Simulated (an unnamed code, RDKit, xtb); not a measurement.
# Isomers of C4H7F3N2, a sample narrowed down, part 2 of 2

A sample of isomers of C4H7F3N2 is drawn. Aim: find which of them has the lowest free energy at 298.15 K, then its properties. The sample is small against all isomers, and the most stable one of this formula need not be in it.

xtb, the unnamed code and PySCF; isolated molecules. The steps go on from the part before.

### Step 10. c612c at MP2/def2-TZVPP

Input file input.yaml:

```yaml
crystal:
  periodic: [false, false, false]
  atoms:
    - {symbol: C, position_ang: [-1.782365, 0.866085, 0.283068]}
    - {symbol: C, position_ang: [1.612726, 0.114487, -0.260025]}
    - {symbol: C, position_ang: [1.739974, -1.116517, 0.651522]}
    - {symbol: C, position_ang: [1.413689, -2.419770, -0.036169]}
    - {symbol: F, position_ang: [1.539774, -3.466314, 0.793883]}
    - {symbol: F, position_ang: [2.224349, -2.641445, -1.090286]}
    - {symbol: F, position_ang: [0.146974, -2.438605, -0.511213]}
    - {symbol: N, position_ang: [-0.509846, 0.922744, 0.379102]}
    - {symbol: "N", position_ang: [0.259053, 0.468024, -0.629365]}
    - {symbol: H, position_ang: [-2.384115, 1.284741, 1.094634]}
    - {symbol: H, position_ang: [-2.302589, 0.426626, -0.587270]}
    - {symbol: H, position_ang: [-0.194414, -0.174011, -1.284991]}
    - {symbol: H, position_ang: [2.050329, 0.977529, 0.262432]}
    - {symbol: H, position_ang: [2.190774, -0.042438, -1.183869]}
    - {symbol: H, position_ang: [1.069106, -1.008687, 1.517046]}
    - {symbol: H, position_ang: [2.769485, -1.205732, 1.031246]}
basis:
  gaussian:
    orbitals: def2-TZVPP
correlation:
  method: mp2
  frozen_orbitals: {H: 0, F: 1, C: 1, "N": 1}
```

Command:

```bash
$ dft run input.yaml --threads 4 --pin off --max-ram 7830MiB --events-out events.jsonl --progress --plain --runs-dir runs
```

Output:

```text
Warning: RAYON_NUM_THREADS=4 ignored (pool sized by the plan → 4); use --threads N
Functional definition: HF
  name "HF"
  exchange = exact_x
  correlation = 0
2340 factors; integrals over basis functions are off by at most 9.7e-4 eV
mean field evaluation 1: about -15312.5844 eV, gradient 5.1e1 eV
mean field evaluation 2: about -15313.0276 eV, gradient 5.2e1 eV
mean field evaluation 4: about -15318.7709 eV, gradient 5.8e0 eV
mean field evaluation 8: about -15318.8799 eV, gradient 4.8e-1 eV
mean field evaluation 16: about -15318.8808 eV, gradient 1.4e-6 eV
mean field -15318.88077192 eV, -562.9584848576 hartree, gradient 1.4e-6 eV, S^2 0.000000; 0 other end points of the search recorded, 0 dependent functions left out; unrestricted orbitals would lower it
9 core orbitals not correlated: weight in the atoms' cores, before any rotation towards them, 1.000 or more for the frozen orbitals, at most 0.000 for the correlated occupied ones
reference -15318.88077192 eV, -562.9584848576 hartree; 27, 27 occupied and 341, 341 virtual orbitals, 2340 factors
second order -49.36888601 eV of doubles, -0.00000000 eV of singles
Total energy: -15368.24965793 eV, -564.7727579550 hartree
```

Run time: 16 s. Hardware: 4 threads of Arm Neoverse V1, shared host; peak memory 1.5 GiB.

### Step 11. c274a at CCSD(T)/def2-SVP

Input file input.yaml:

```yaml
crystal:
  periodic: [false, false, false]
  atoms:
    - {symbol: C, position_ang: [-0.716892, 0.077745, 2.584379]}
    - {symbol: C, position_ang: [0.589688, 0.943879, -0.625321]}
    - {symbol: C, position_ang: [1.734289, 1.780560, -1.121357]}
    - {symbol: C, position_ang: [-0.319677, 0.313465, -1.656564]}
    - {symbol: F, position_ang: [-0.099341, 0.797861, -2.884951]}
    - {symbol: F, position_ang: [-0.166184, -1.025693, -1.715667]}
    - {symbol: F, position_ang: [-1.633314, 0.526150, -1.373433]}
    - {symbol: N, position_ang: [-0.492147, -0.038834, 1.160571]}
    - {symbol: N, position_ang: [0.450827, 0.738166, 0.638223]}
    - {symbol: H, position_ang: [0.253958, 0.089212, 3.099309]}
    - {symbol: H, position_ang: [-1.289548, -0.795098, 2.932317]}
    - {symbol: H, position_ang: [-1.269117, 0.995675, 2.865532]}
    - {symbol: H, position_ang: [-1.305314, -0.275911, 0.592328]}
    - {symbol: H, position_ang: [1.385677, 2.650341, -1.702286]}
    - {symbol: H, position_ang: [2.306856, 2.135036, -0.254712]}
    - {symbol: H, position_ang: [2.407078, 1.203499, -1.778798]}
basis:
  gaussian:
    orbitals: def2-SVP
correlation:
  method: ccsd_t
  frozen_orbitals: {H: 0, F: 1, C: 1, "N": 1}
```

Command:

```bash
$ dft run input.yaml --threads 4 --pin off --max-ram 7830MiB --events-out events.jsonl --progress --plain --runs-dir runs
```

Output, cut to the lines that bear on the results:

```text
Warning: RAYON_NUM_THREADS=4 ignored (pool sized by the plan → 4); use --threads N
[... 2 set-up lines as earlier in the session ...]
[...]
1623 factors; integrals over basis functions are off by at most 1.3e-3 eV
[...]
mean field -15300.42258583 eV, -562.2801590302 hartree, gradient 1.2e-6 eV, S^2 0.000000; 0 other end points of the search recorded, 0 dependent functions left out; unrestricted orbitals would lower it
9 core orbitals not correlated: weight in the atoms' cores, before any rotation towards them, 1.000 or more for the frozen orbitals, at most 0.000 for the correlated occupied ones
reference -15300.42258583 eV, -562.2801590302 hartree; 27, 27 occupied and 125, 125 virtual orbitals, 1623 factors
second order -38.90551352 eV of doubles, -0.00000000 eV of singles
cycle   1  -39.24369774 eV  change   -3.4e-1 eV  update   1.4e-1
[...]
cycle  10  -40.39960531 eV  change   -3.5e-6 eV  update   2.5e-5
perturbative correction -1.15106873 eV, -0.0423009957 hartree
Total energy: -15341.97325987 eV, -563.8071181373 hartree
```

It took 100 s on 4 threads of Arm Neoverse V1, shared host; peak memory 2 GiB.

For c612c, c274a, c579a the log finds that unrestricted Hartree-Fock orbitals lie lower, a sign to watch the closed-shell reference there.

### Step 12. Free energies and the winner

Energies in kcal/mol from c612c; G adds the thermal terms to the CCSD(T)/def2-SVP + MP2/def2-TZVPP - MP2/def2-SVP energy. The columns left of the relaxed level are at the tight-binding geometries.

```tsv
label	SMILES	spin	GFN2-xTB	HF/STO-3G	r2SCAN-D4/def2-SVP	B3LYP-D3(BJ)/def2-SVP	HF/def2-SVP	MP2/def2-SVP	CCSD(T)/def2-SVP + MP2/def2-TZVPP - MP2/def2-SVP	G	share at equilibrium	T1
c612c	C=NNCCC(F)(F)F	singlet	0.0	0.0	0.0	0.0	0.0	0.0	0.0	0.0	95.1 %	0.012
c274a	CN/N=C(/C)C(F)(F)F	singlet	-5.3	0.3	-0.4	0.3	4.2	0.9	2.8	1.8	4.8 %	0.012
c579a	CCN/N=C\C(F)(F)F	singlet	-3.0	3.1	2.2	2.2	5.4	3.4	4.3	4.0	0.1 %	0.012
```

Lowest found: c612c, `C=NNCCC(F)(F)F`, a singlet. Bond lengths: C2–C3 1.537 Å, C3–C4 1.509 Å, C4–F5 1.342 Å, C4–F6 1.348 Å, C4–F7 1.353 Å, C1–N8 1.277 Å, C2–N9 1.447 Å, N8–N9 1.347 Å, C1–H10 1.094 Å, C1–H11 1.105 Å, N9–H12 1.024 Å, C2–H13 1.100 Å, C2–H14 1.101 Å, C3–H15 1.100 Å, C3–H16 1.101 Å. Some angles: C2–C3–C4 113.8°, C3–C2–N9 115.1°, C3–C4–F5 111.8°, C3–C4–F6 111.6°, C3–C4–F7 112.0°, F5–C4–F6 107.4°, F5–C4–F7 107.1°, F6–C4–F7 106.6°, C1–N8–N9 119.8°, C2–N9–N8 115.2°.

```xyz
16

C    -1.7824    0.8661    0.2831
C     1.6127    0.1145   -0.2600
C     1.7400   -1.1165    0.6515
C     1.4137   -2.4198   -0.0362
F     1.5398   -3.4663    0.7939
F     2.2243   -2.6414   -1.0903
F     0.1470   -2.4386   -0.5112
N    -0.5098    0.9227    0.3791
N     0.2591    0.4680   -0.6294
H    -2.3841    1.2847    1.0946
H    -2.3026    0.4266   -0.5873
H    -0.1944   -0.1740   -1.2850
H     2.0503    0.9775    0.2624
H     2.1908   -0.0424   -1.1839
H     1.0691   -1.0087    1.5170
H     2.7695   -1.2057    1.0312
```

### Step 13. Summary of results

What follows sums up all 2 parts.

| quantity | value |
| --- | --- |
| lowest structure found | C=NNCCC(F)(F)F, singlet |
| next finalist | CN/N=C(/C)C(F)(F)F, singlet, 1.8 kcal/mol higher in G |
| share at equilibrium, among the finalists | 95.1 % |
| funnel | 13 starts, 11 minima at GFN2-xTB, 9 screening runs, 4 relaxed, 3 ranked |

What this shows: `C=NNCCC(F)(F)F` comes out lowest. The margin, 1.8 kcal/mol, is modest. HF/STO-3G, B3LYP-D3(BJ)/def2-SVP, HF/def2-SVP and MP2/def2-SVP already put its bonding pattern lowest among the structures in one piece; GFN2-xTB and r2SCAN-D4/def2-SVP favour the singlet CN/N=C(/C)C(F)(F)F. 4 minima inside the window were never screened. Lowest found is not proven lowest: the search is finite, and each finalist counts with one conformer. Only 4 drawn patterns were tried, so whole families of isomers are missing, and the result ranks this sample alone.
